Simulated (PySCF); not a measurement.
# C₃H₅BF₂O: core binding energies at several levels of theory, part 2 of 4

PySCF 2.14.0. Atoms count from 0.

### 5 X-ray photoelectron lines: PBE0, X2C

What the job is given:

```
{"job": {"kind": "xps", "xc": "PBE0"}, "charge": 0, "multiplicity": 1}
F     -1.625445     0.826919     1.457585
B     -1.800753     0.136270     0.345707
F     -3.028851     0.105159    -0.135764
C     -0.622928    -0.608959    -0.359992
C      0.720775    -0.375825     0.270398
C      1.602772     0.708703    -0.160794
O      1.859806    -0.630627    -0.520867
H     -0.861131    -1.688780    -0.369590
H     -0.601734    -0.315851    -1.423802
H      0.813049    -0.712508     1.313303
H      1.281302     1.369833    -0.977447
H      2.305573     1.159556     0.551532
```

Level: delta-SCF UKS PBE0, pcX-2 on the ionised atom, pcseg-1 elsewhere, spin-free X2C.

The log of the run:

```text
ground state, core basis on atom 0 (F), 154 functions
  cycle   1  E = -416.88091610  |g| = 7.62e-01
  cycle   2  E = -416.75386008  |g| = 1.17e+00
  cycle   3  E = -416.98196779  |g| = 1.04e-01
  cycle   4  E = -416.98388737  |g| = 4.37e-02
  cycle   5  E = -416.98422918  |g| = 1.05e-02
  cycle   6  E = -416.98424555  |g| = 3.10e-03
  cycle   7  E = -416.98424706  |g| = 4.20e-04
  E(ground) = -416.98434636 Eh
hole in F 1s of atom 0
  cycle   1  E = -390.63445366  |g| = 2.60e+00
  cycle   2  E = -390.79586018  |g| = 1.95e+00
  cycle   3  E = -391.49711025  |g| = 2.96e-01
  cycle   4  E = -391.50149021  |g| = 2.45e-01
  cycle   5  E = -391.52130062  |g| = 2.04e-02
  cycle   6  E = -391.52142953  |g| = 1.03e-02
  cycle   7  E = -391.52147405  |g| = 2.84e-03
  cycle   8  E = -391.52147719  |g| = 8.18e-04
  cycle   9  E = -391.52147726  |g| = 2.29e-04
  E(ion) = -391.52146100 Eh   <S^2> = 0.7549   hole on atom = 1.000   binding energy = 692.880 eV
ground state, core basis on atom 1 (B), 154 functions
  cycle   1  E = -416.93641185  |g| = 8.99e-02
  cycle   2  E = -416.93544025  |g| = 1.12e-01
  cycle   3  E = -416.93736506  |g| = 9.95e-03
  cycle   4  E = -416.93737585  |g| = 4.74e-03
  cycle   5  E = -416.93738043  |g| = 5.86e-04
  cycle   6  E = -416.93738108  |g| = 1.39e-04
  E(ground) = -416.93723193 Eh
hole in B 1s of atom 1
  cycle   1  E = -409.23426348  |g| = 1.17e+00
  cycle   2  E = -407.22119533  |g| = 1.99e+00
  cycle   3  E = -409.27868367  |g| = 8.70e-01
  cycle   4  E = -409.56631892  |g| = 2.59e-01
  cycle   5  E = -409.59617709  |g| = 1.51e-01
  cycle   6  E = -409.60479351  |g| = 3.62e-02
  cycle   7  E = -409.60532897  |g| = 1.01e-02
  cycle   8  E = -409.60536793  |g| = 6.08e-03
  cycle   9  E = -409.60538551  |g| = 1.90e-03
  cycle  10  E = -409.60539008  |g| = 1.20e-03
  cycle  11  E = -409.60539224  |g| = 5.48e-04
  cycle  12  E = -409.60539272  |g| = 2.05e-04
  E(ion) = -409.60522946 Eh   <S^2> = 0.7696   hole on atom = 1.000   binding energy = 199.514 eV
ground state, core basis on atom 3 (C), 154 functions
  cycle   1  E = -416.93358949  |g| = 6.17e-02
  cycle   2  E = -416.93349656  |g| = 3.43e-02
  cycle   3  E = -416.93359726  |g| = 2.49e-02
  cycle   4  E = -416.93370250  |g| = 2.63e-03
  cycle   5  E = -416.93370315  |g| = 3.93e-04
  E(ground) = -416.93358029 Eh
hole in C 1s of atom 3
  cycle   1  E = -405.70246602  |g| = 1.52e+00
  cycle   2  E = -405.33510872  |g| = 1.61e+00
  cycle   3  E = -406.20814570  |g| = 3.33e-01
  cycle   4  E = -406.23382431  |g| = 2.18e-01
  cycle   5  E = -406.25073170  |g| = 3.16e-02
  cycle   6  E = -406.25105530  |g| = 1.43e-02
  cycle   7  E = -406.25113375  |g| = 2.67e-03
  cycle   8  E = -406.25113704  |g| = 1.36e-03
  cycle   9  E = -406.25113910  |g| = 5.27e-04
  cycle  10  E = -406.25113926  |g| = 1.90e-04
  E(ion) = -406.25089714 Eh   <S^2> = 0.7619   hole on atom = 1.000   binding energy = 290.691 eV
ground state, core basis on atom 4 (C), 154 functions
  cycle   1  E = -416.93803514  |g| = 6.12e-02
  cycle   2  E = -416.93801859  |g| = 2.40e-02
  cycle   3  E = -416.93806230  |g| = 1.94e-02
  cycle   4  E = -416.93813933  |g| = 3.45e-03
  cycle   5  E = -416.93814172  |g| = 4.41e-04
  E(ground) = -416.93814665 Eh
hole in C 1s of atom 4
  cycle   1  E = -405.65065071  |g| = 1.52e+00
  cycle   2  E = -405.02780271  |g| = 1.85e+00
  cycle   3  E = -406.14465198  |g| = 3.90e-01
  cycle   4  E = -406.18150279  |g| = 2.36e-01
  cycle   5  E = -406.20201564  |g| = 4.22e-02
  cycle   6  E = -406.20272843  |g| = 1.17e-02
  cycle   7  E = -406.20280017  |g| = 2.89e-03
  cycle   8  E = -406.20281015  |g| = 1.45e-03
  cycle   9  E = -406.20281300  |g| = 9.17e-04
  cycle  10  E = -406.20281277  |g| = 3.06e-04
  E(ion) = -406.20277657 Eh   <S^2> = 0.7667   hole on atom = 1.000   binding energy = 292.124 eV
ground state, core basis on atom 5 (C), 154 functions
  cycle   1  E = -416.93687295  |g| = 6.12e-02
  cycle   2  E = -416.93680786  |g| = 2.86e-02
  cycle   3  E = -416.93688037  |g| = 2.23e-02
  cycle   4  E = -416.93698985  |g| = 2.52e-03
  cycle   5  E = -416.93699115  |g| = 3.48e-04
  E(ground) = -416.93682063 Eh
hole in C 1s of atom 5
  cycle   1  E = -405.66063491  |g| = 1.51e+00
  cycle   2  E = -405.14536276  |g| = 1.76e+00
  cycle   3  E = -406.15136002  |g| = 3.90e-01
  cycle   4  E = -406.18761477  |g| = 2.38e-01
  cycle   5  E = -406.20874921  |g| = 3.65e-02
  cycle   6  E = -406.20926612  |g| = 1.29e-02
  cycle   7  E = -406.20935300  |g| = 3.05e-03
  cycle   8  E = -406.20936180  |g| = 1.80e-03
  cycle   9  E = -406.20936457  |g| = 9.27e-04
  cycle  10  E = -406.20936553  |g| = 2.38e-04
  E(ion) = -406.20927003 Eh   <S^2> = 0.7662   hole on atom = 1.000   binding energy = 291.912 eV
ground state, core basis on atom 6 (O), 154 functions
  cycle   1  E = -416.96431263  |g| = 9.10e-02
  cycle   2  E = -416.96416064  |g| = 3.98e-02
  cycle   3  E = -416.96407432  |g| = 4.61e-02
  cycle   4  E = -416.96443652  |g| = 2.45e-03
  cycle   5  E = -416.96443754  |g| = 6.07e-04
  cycle   6  E = -416.96443801  |g| = 7.32e-05
  E(ground) = -416.96450771 Eh
hole in O 1s of atom 6
  cycle   1  E = -396.37191916  |g| = 2.23e+00
  cycle   2  E = -395.92234977  |g| = 2.21e+00
  cycle   3  E = -397.14748898  |g| = 3.84e-01
  cycle   4  E = -397.18844716  |g| = 1.10e-01
  cycle   5  E = -397.19312634  |g| = 3.34e-02
  cycle   6  E = -397.19356969  |g| = 8.81e-03
  cycle   7  E = -397.19359637  |g| = 2.82e-03
  cycle   8  E = -397.19359960  |g| = 1.00e-03
  cycle   9  E = -397.19360046  |g| = 5.41e-04
  cycle  10  E = -397.19360030  |g| = 2.04e-04
  E(ion) = -397.19371609 Eh   <S^2> = 0.7608   hole on atom = 1.000   binding energy = 537.991 eV
```

It took 53 s on 1 thread of Arm Neoverse V1, shared host; peak memory 0.59 GiB.

Binding energies by hole, beside the orbital energy of the ground state; the difference holds orbital relaxation and, for a density functional, its self-interaction error:

| hole | stands for | environment | ΔSCF (eV) | −ε (eV) | ⟨S²⟩ |
| --- | --- | --- | --- | --- | --- |
| F1s on F0 | F0, F2 | fluorine bonded to B | 692.88 | 675.2 | 0.755 |
| B1s on B1 | B1 | boron bonded to C, 2 F | 199.51 | 187.5 | 0.770 |
| C1s on C3 | C3 | sp3 CH2 bonded to B | 290.69 | 278.6 | 0.762 |
| C1s on C4 | C4 | epoxide ring carbon | 292.12 | 280.2 | 0.767 |
| C1s on C5 | C5 | epoxide ring carbon | 291.91 | 279.9 | 0.766 |
| O1s on O6 | O6 | ether oxygen | 537.99 | 523.5 | 0.761 |

Each hole run stands for the others of its class of like atoms.

### 6 Core-electron binding energies: PBE, X2C

Same as in step 5 but for these lines:

```diff
@@ -1,2 +1,2 @@
-{"job": {"kind": "xps", "xc": "PBE0"}, "charge": 0, "multiplicity": 1}
+{"job": {"kind": "xps", "xc": "PBE"}, "charge": 0, "multiplicity": 1}
 F     -1.625445     0.826919     1.457585
```

Level: delta-SCF UKS PBE, pcX-2 on the ionised atom, pcseg-1 elsewhere, spin-free X2C.

The log of the run:

```text
ground state, core basis on atom 0 (F), 154 functions
  cycle   1  E = -416.84728091  |g| = 8.23e-01
  cycle   2  E = -416.48199705  |g| = 1.66e+00
  cycle   3  E = -416.96075007  |g| = 2.25e-01
  cycle   4  E = -416.97113961  |g| = 6.14e-02
  cycle   5  E = -416.97171789  |g| = 2.60e-02
  cycle   6  E = -416.97183202  |g| = 6.59e-03
  cycle   7  E = -416.97184158  |g| = 1.69e-03
  cycle   8  E = -416.97184160  |g| = 6.10e-04
  cycle   9  E = -416.97184258  |g| = 1.44e-04
  E(ground) = -416.97197462 Eh
hole in F 1s of atom 0
  cycle   1  E = -390.62922789  |g| = 2.61e+00
  cycle   2  E = -388.76567788  |g| = 2.70e+00
  cycle   3  E = -390.32162512  |g| = 1.63e+00
  cycle   4  E = -391.47531252  |g| = 3.26e-01
  cycle   5  E = -391.49234569  |g| = 2.58e-01
  cycle   6  E = -391.52020972  |g| = 5.01e-02
  cycle   7  E = -391.52135800  |g| = 1.29e-02
  cycle   8  E = -391.52142036  |g| = 5.92e-03
  cycle   9  E = -391.52143447  |g| = 1.96e-03
  cycle  10  E = -391.52143530  |g| = 5.18e-04
  cycle  11  E = -391.52143593  |g| = 2.03e-04
  E(ion) = -391.52141995 Eh   <S^2> = 0.7539   hole on atom = 1.000   binding energy = 692.545 eV
ground state, core basis on atom 1 (B), 154 functions
  cycle   1  E = -416.92446004  |g| = 9.65e-02
  cycle   2  E = -416.92178954  |g| = 1.51e-01
  cycle   3  E = -416.92539264  |g| = 2.04e-02
  cycle   4  E = -416.92543647  |g| = 1.21e-02
  cycle   5  E = -416.92546070  |g| = 1.70e-03
  cycle   6  E = -416.92546273  |g| = 4.16e-04
  E(ground) = -416.92525487 Eh
hole in B 1s of atom 1
  cycle   1  E = -409.24075157  |g| = 1.18e+00
  cycle   2  E = -406.61468344  |g| = 2.35e+00
  cycle   3  E = -409.22650606  |g| = 9.60e-01
  cycle   4  E = -409.57316397  |g| = 3.16e-01
  cycle   5  E = -409.36139265  |g| = 5.60e-01
  cycle   6  E = -409.59616366  |g| = 2.27e-01
  cycle   7  E = -409.61692529  |g| = 1.11e-01
  cycle   8  E = -409.40180661  |g| = 5.19e-01
  cycle   9  E = -409.42195304  |g| = 4.95e-01
  cycle  10  E = -409.41656232  |g| = 5.01e-01
  cycle  11  E = -409.41604128  |g| = 5.02e-01
  cycle  12  E = -409.41846441  |g| = 5.01e-01
  cycle  13  E = -409.40998860  |g| = 5.08e-01
  cycle  14  E = -409.59311517  |g| = 2.20e-01
  cycle  15  E = -409.59862466  |g| = 1.98e-01
  cycle  16  E = -409.60378872  |g| = 1.78e-01
  cycle  17  E = -409.54440723  |g| = 3.41e-01
  cycle  18  E = -409.61039344  |g| = 1.48e-01
  cycle  19  E = -409.61950692  |g| = 8.24e-02
  cycle  20  E = -409.62228638  |g| = 5.64e-02
  cycle  21  E = -409.62384570  |g| = 3.41e-02
  cycle  22  E = -409.62462060  |g| = 7.18e-03
  cycle  23  E = -409.62465570  |g| = 2.87e-04
  cycle  24  E = -409.62465557  |g| = 1.57e-04
  E(ion) = -409.62445895 Eh   <S^2> = 0.9161   hole on atom = 1.000   binding energy = 198.665 eV
ground state, core basis on atom 3 (C), 154 functions
  cycle   1  E = -416.92202700  |g| = 7.69e-02
  cycle   2  E = -416.92159768  |g| = 5.77e-02
  cycle   3  E = -416.92181810  |g| = 4.68e-02
  cycle   4  E = -416.92219561  |g| = 7.86e-03
  cycle   5  E = -416.92220407  |g| = 1.35e-03
  cycle   6  E = -416.92220471  |g| = 1.94e-04
  E(ground) = -416.92204804 Eh
hole in C 1s of atom 3
  cycle   1  E = -405.70489650  |g| = 1.53e+00
  cycle   2  E = -404.60578817  |g| = 2.14e+00
  cycle   3  E = -406.13221634  |g| = 5.62e-01
  cycle   4  E = -406.17158730  |g| = 4.75e-01
  cycle   5  E = -406.25333019  |g| = 8.48e-02
  cycle   6  E = -406.25540380  |g| = 4.57e-02
  cycle   7  E = -406.25616198  |g| = 6.35e-03
  cycle   8  E = -406.25617536  |g| = 2.77e-03
  cycle   9  E = -406.25617925  |g| = 7.75e-04
  cycle  10  E = -406.25617912  |g| = 3.45e-04
  E(ion) = -406.25587262 Eh   <S^2> = 0.7598   hole on atom = 1.000   binding energy = 290.241 eV
ground state, core basis on atom 4 (C), 154 functions
  cycle   1  E = -416.92561191  |g| = 7.55e-02
  cycle   2  E = -416.92540724  |g| = 3.97e-02
  cycle   3  E = -416.92535446  |g| = 4.33e-02
  cycle   4  E = -416.92572109  |g| = 1.01e-02
  cycle   5  E = -416.92574167  |g| = 1.25e-03
  cycle   6  E = -416.92574293  |g| = 3.59e-04
  E(ground) = -416.92575608 Eh
hole in C 1s of atom 4
  cycle   1  E = -405.65459877  |g| = 1.53e+00
  cycle   2  E = -404.27256875  |g| = 2.34e+00
  cycle   3  E = -406.10156028  |g| = 5.21e-01
  cycle   4  E = -406.13612584  |g| = 4.28e-01
  cycle   5  E = -406.20324158  |g| = 9.76e-02
  cycle   6  E = -406.20692572  |g| = 3.02e-02
  cycle   7  E = -406.20734412  |g| = 5.85e-03
  cycle   8  E = -406.20735536  |g| = 3.34e-03
  cycle   9  E = -406.20735952  |g| = 8.91e-04
  cycle  10  E = -406.20735967  |g| = 3.82e-04
  E(ion) = -406.20732499 Eh   <S^2> = 0.7626   hole on atom = 1.000   binding energy = 291.663 eV
ground state, core basis on atom 5 (C), 154 functions
  cycle   1  E = -416.92489095  |g| = 7.58e-02
  cycle   2  E = -416.92455600  |g| = 4.63e-02
  cycle   3  E = -416.92458707  |g| = 4.48e-02
  cycle   4  E = -416.92503226  |g| = 7.15e-03
  cycle   5  E = -416.92504278  |g| = 9.55e-04
  cycle   6  E = -416.92504492  |g| = 3.23e-04
  E(ground) = -416.92481547 Eh
hole in C 1s of atom 5
  cycle   1  E = -405.66415737  |g| = 1.52e+00
  cycle   2  E = -404.15011488  |g| = 2.33e+00
  cycle   3  E = -406.12980116  |g| = 4.53e-01
  cycle   4  E = -406.17661675  |g| = 3.31e-01
  cycle   5  E = -406.20916150  |g| = 1.11e-01
  cycle   6  E = -406.21333666  |g| = 2.86e-02
  cycle   7  E = -406.21369184  |g| = 5.35e-03
  cycle   8  E = -406.21370271  |g| = 2.94e-03
  cycle   9  E = -406.21370630  |g| = 1.32e-03
  cycle  10  E = -406.21370555  |g| = 5.22e-04
  cycle  11  E = -406.21370632  |g| = 3.32e-04
  E(ion) = -406.21358684 Eh   <S^2> = 0.7624   hole on atom = 1.000   binding energy = 291.467 eV
ground state, core basis on atom 6 (O), 154 functions
  cycle   1  E = -416.95186965  |g| = 1.13e-01
  cycle   2  E = -416.95134691  |g| = 6.15e-02
  cycle   3  E = -416.95058312  |g| = 9.05e-02
  cycle   4  E = -416.95200467  |g| = 4.74e-03
  cycle   5  E = -416.95200910  |g| = 1.57e-03
  cycle   6  E = -416.95201071  |g| = 2.20e-04
  E(ground) = -416.95209934 Eh
hole in O 1s of atom 6
  cycle   1  E = -396.36968955  |g| = 2.25e+00
  cycle   2  E = -395.02271393  |g| = 2.73e+00
  cycle   3  E = -397.04016486  |g| = 6.30e-01
  cycle   4  E = -397.13352451  |g| = 3.75e-01
  cycle   5  E = -397.18278524  |g| = 1.57e-01
  cycle   6  E = -397.19045038  |g| = 4.46e-02
  cycle   7  E = -397.19118186  |g| = 8.59e-03
  cycle   8  E = -397.19121051  |g| = 2.54e-03
  cycle   9  E = -397.19121202  |g| = 8.24e-04
  cycle  10  E = -397.19121288  |g| = 2.93e-04
  E(ion) = -397.19136130 Eh   <S^2> = 0.7585   hole on atom = 1.000   binding energy = 537.717 eV
```

Wall time 30 s (1 thread of Arm Neoverse V1, shared host); peak memory 0.56 GiB.

Binding energies by hole, beside the orbital energy of the ground state; the difference holds orbital relaxation and, for a density functional, its self-interaction error:

```csv
hole,stands for,environment,ΔSCF (eV),−ε (eV),⟨S²⟩
F1s on F0,"F0, F2",fluorine bonded to B,692.54,661.2,0.754
B1s on B1,B1,"boron bonded to C, 2 F",198.66 (doubtful),179.7,0.916
C1s on C3,C3,sp3 CH2 bonded to B,290.24,269.4,0.760
C1s on C4,C4,epoxide ring carbon,291.66,270.8,0.763
C1s on C5,C5,epoxide ring carbon,291.47,270.5,0.762
O1s on O6,O6,ether oxygen,537.72,511.1,0.758
```

Each hole run stands for the others of its class of like atoms.

Doubtful: the ion did not converge, its hole moved, or its ⟨S²⟩ is well above 0.75.

### 7 Core-electron binding energies: HF, X2C

Same as in step 6 but for these lines:

```diff
@@ -1,2 +1,2 @@
-{"job": {"kind": "xps", "xc": "PBE"}, "charge": 0, "multiplicity": 1}
+{"job": {"kind": "xps", "xc": "HF"}, "charge": 0, "multiplicity": 1}
 F     -1.625445     0.826919     1.457585
```

With the program's defaults for keys left out, this is: delta-SCF UKS HF, pcX-2 on the ionised atom, pcseg-1 elsewhere, spin-free X2C.

The log of the run:

```text
ground state, core basis on atom 0 (F), 154 functions
  cycle   1  E = -415.09715682  |g| = 8.24e-01
  cycle   2  E = -415.20853829  |g| = 5.07e-01
  cycle   3  E = -415.25210336  |g| = 7.57e-02
  cycle   4  E = -415.25377380  |g| = 2.38e-02
  cycle   5  E = -415.25392138  |g| = 6.51e-03
  cycle   6  E = -415.25393390  |g| = 1.86e-03
  cycle   7  E = -415.25393553  |g| = 5.27e-04
  cycle   8  E = -415.25393565  |g| = 1.56e-04
  E(ground) = -415.25393565 Eh
hole in F 1s of atom 0
  cycle   1  E = -388.90942558  |g| = 2.56e+00
  cycle   2  E = -389.57590360  |g| = 1.13e+00
  cycle   3  E = -389.78006114  |g| = 8.28e-02
  cycle   4  E = -389.78170795  |g| = 2.30e-02
  cycle   5  E = -389.78191959  |g| = 1.16e-02
  cycle   6  E = -389.78199465  |g| = 3.21e-03
  cycle   7  E = -389.78200155  |g| = 8.58e-04
  cycle   8  E = -389.78200200  |g| = 3.42e-04
  E(ion) = -389.78200200 Eh   <S^2> = 0.7603   hole on atom = 1.000   binding energy = 693.127 eV
ground state, core basis on atom 1 (B), 154 functions
  cycle   1  E = -415.20374594  |g| = 6.34e-02
  cycle   2  E = -415.20416636  |g| = 3.66e-02
  cycle   3  E = -415.20435987  |g| = 3.07e-03
  cycle   4  E = -415.20436200  |g| = 5.71e-04
  cycle   5  E = -415.20436210  |g| = 2.56e-04
  E(ground) = -415.20436210 Eh
hole in B 1s of atom 1
  cycle   1  E = -407.48137154  |g| = 1.15e+00
  cycle   2  E = -407.75586849  |g| = 4.55e-01
  cycle   3  E = -407.82439880  |g| = 1.60e-01
  cycle   4  E = -407.83309145  |g| = 3.19e-02
  cycle   5  E = -407.83372835  |g| = 1.26e-02
  cycle   6  E = -407.83395810  |g| = 5.96e-03
  cycle   7  E = -407.83400902  |g| = 3.13e-03
  cycle   8  E = -407.83402319  |g| = 1.39e-03
  cycle   9  E = -407.83402647  |g| = 5.92e-04
  cycle  10  E = -407.83402703  |g| = 2.22e-04
  E(ion) = -407.83402703 Eh   <S^2> = 0.7682   hole on atom = 1.000   binding energy = 200.557 eV
ground state, core basis on atom 3 (C), 154 functions
  cycle   1  E = -415.19953236  |g| = 2.97e-02
  cycle   2  E = -415.19963388  |g| = 8.80e-03
  cycle   3  E = -415.19964566  |g| = 3.86e-03
  cycle   4  E = -415.19964839  |g| = 4.74e-04
  E(ground) = -415.19964839 Eh
hole in C 1s of atom 3
  cycle   1  E = -403.95678661  |g| = 1.50e+00
  cycle   2  E = -404.31767982  |g| = 7.43e-01
  cycle   3  E = -404.49699134  |g| = 1.13e-01
  cycle   4  E = -404.50178981  |g| = 3.34e-02
  cycle   5  E = -404.50238236  |g| = 1.57e-02
  cycle   6  E = -404.50275475  |g| = 8.46e-03
  cycle   7  E = -404.50290789  |g| = 3.49e-03
  cycle   8  E = -404.50292973  |g| = 1.17e-03
  cycle   9  E = -404.50293190  |g| = 5.01e-04
  cycle  10  E = -404.50293227  |g| = 2.65e-04
  E(ion) = -404.50293227 Eh   <S^2> = 0.7810   hole on atom = 1.000   binding energy = 291.072 eV
ground state, core basis on atom 4 (C), 154 functions
  cycle   1  E = -415.20602269  |g| = 3.39e-02
  cycle   2  E = -415.20617258  |g| = 6.89e-03
  cycle   3  E = -415.20618230  |g| = 2.86e-03
  cycle   4  E = -415.20618421  |g| = 5.02e-04
  cycle   5  E = -415.20618430  |g| = 2.37e-04
  E(ground) = -415.20618430 Eh
hole in C 1s of atom 4
  cycle   1  E = -403.90105112  |g| = 1.50e+00
  cycle   2  E = -404.20289042  |g| = 8.81e-01
  cycle   3  E = -404.44616629  |g| = 1.54e-01
  cycle   4  E = -404.45528706  |g| = 5.03e-02
  cycle   5  E = -404.45659308  |g| = 2.09e-02
  cycle   6  E = -404.45730394  |g| = 1.37e-02
  cycle   7  E = -404.45788139  |g| = 7.69e-03
  cycle   8  E = -404.45810564  |g| = 3.66e-03
  cycle   9  E = -404.45814940  |g| = 1.68e-03
  cycle  10  E = -404.45815739  |g| = 7.79e-04
  cycle  11  E = -404.45815882  |g| = 3.43e-04
  E(ion) = -404.45815882 Eh   <S^2> = 0.8147   hole on atom = 1.000   binding energy = 292.469 eV
ground state, core basis on atom 5 (C), 154 functions
  cycle   1  E = -415.20353692  |g| = 3.10e-02
  cycle   2  E = -415.20367227  |g| = 8.02e-03
  cycle   3  E = -415.20368582  |g| = 3.36e-03
  cycle   4  E = -415.20368865  |g| = 6.20e-04
  cycle   5  E = -415.20368880  |g| = 3.16e-04
  E(ground) = -415.20368880 Eh
hole in C 1s of atom 5
  cycle   1  E = -403.90801383  |g| = 1.49e+00
  cycle   2  E = -404.23445406  |g| = 8.34e-01
  cycle   3  E = -404.45008200  |g| = 1.47e-01
  cycle   4  E = -404.45835091  |g| = 5.00e-02
  cycle   5  E = -404.45964602  |g| = 2.04e-02
  cycle   6  E = -404.46035121  |g| = 1.33e-02
  cycle   7  E = -404.46086381  |g| = 7.53e-03
  cycle   8  E = -404.46106263  |g| = 3.77e-03
  cycle   9  E = -404.46110950  |g| = 1.73e-03
  cycle  10  E = -404.46111738  |g| = 9.09e-04
  cycle  11  E = -404.46111916  |g| = 4.13e-04
  E(ion) = -404.46111916 Eh   <S^2> = 0.8110   hole on atom = 1.000   binding energy = 292.320 eV
ground state, core basis on atom 6 (O), 154 functions
  cycle   1  E = -415.23336358  |g| = 3.71e-02
  cycle   2  E = -415.23349086  |g| = 8.68e-03
  cycle   3  E = -415.23350183  |g| = 5.26e-03
  cycle   4  E = -415.23350657  |g| = 5.83e-04
  cycle   5  E = -415.23350673  |g| = 2.31e-04
  E(ground) = -415.23350673 Eh
hole in O 1s of atom 6
  cycle   1  E = -394.64431179  |g| = 2.20e+00
  cycle   2  E = -395.12193622  |g| = 1.25e+00
  cycle   3  E = -395.46373498  |g| = 1.24e-01
  cycle   4  E = -395.46848967  |g| = 2.63e-02
  cycle   5  E = -395.46899366  |g| = 1.45e-02
  cycle   6  E = -395.46925345  |g| = 6.92e-03
  cycle   7  E = -395.46933513  |g| = 2.83e-03
  cycle   8  E = -395.46934683  |g| = 1.12e-03
  cycle   9  E = -395.46934888  |g| = 3.76e-04
  E(ion) = -395.46934888 Eh   <S^2> = 0.7762   hole on atom = 1.000   binding energy = 537.810 eV
```

It took 32 s on 1 thread of Arm Neoverse V1, shared host; peak memory 0.54 GiB.

Binding energies by hole, beside the orbital energy of the ground state; the difference holds orbital relaxation and, for a density functional, its self-interaction error:

```
     hole  stands for             environment  ΔSCF (eV)  −ε (eV)   ⟨S²⟩
F1s on F0      F0, F2    fluorine bonded to B     693.13    716.9  0.760
B1s on B1          B1  boron bonded to C, 2 F     200.56    210.2  0.768
C1s on C3          C3     sp3 CH2 bonded to B     291.07    305.9  0.781
C1s on C4          C4     epoxide ring carbon     292.47    307.6  0.815
C1s on C5          C5     epoxide ring carbon     292.32    307.4  0.811
O1s on O6          O6            ether oxygen     537.81    560.3  0.776
```

Each hole run stands for the others of its class of like atoms.

(Part 2 of 4 ends here.)
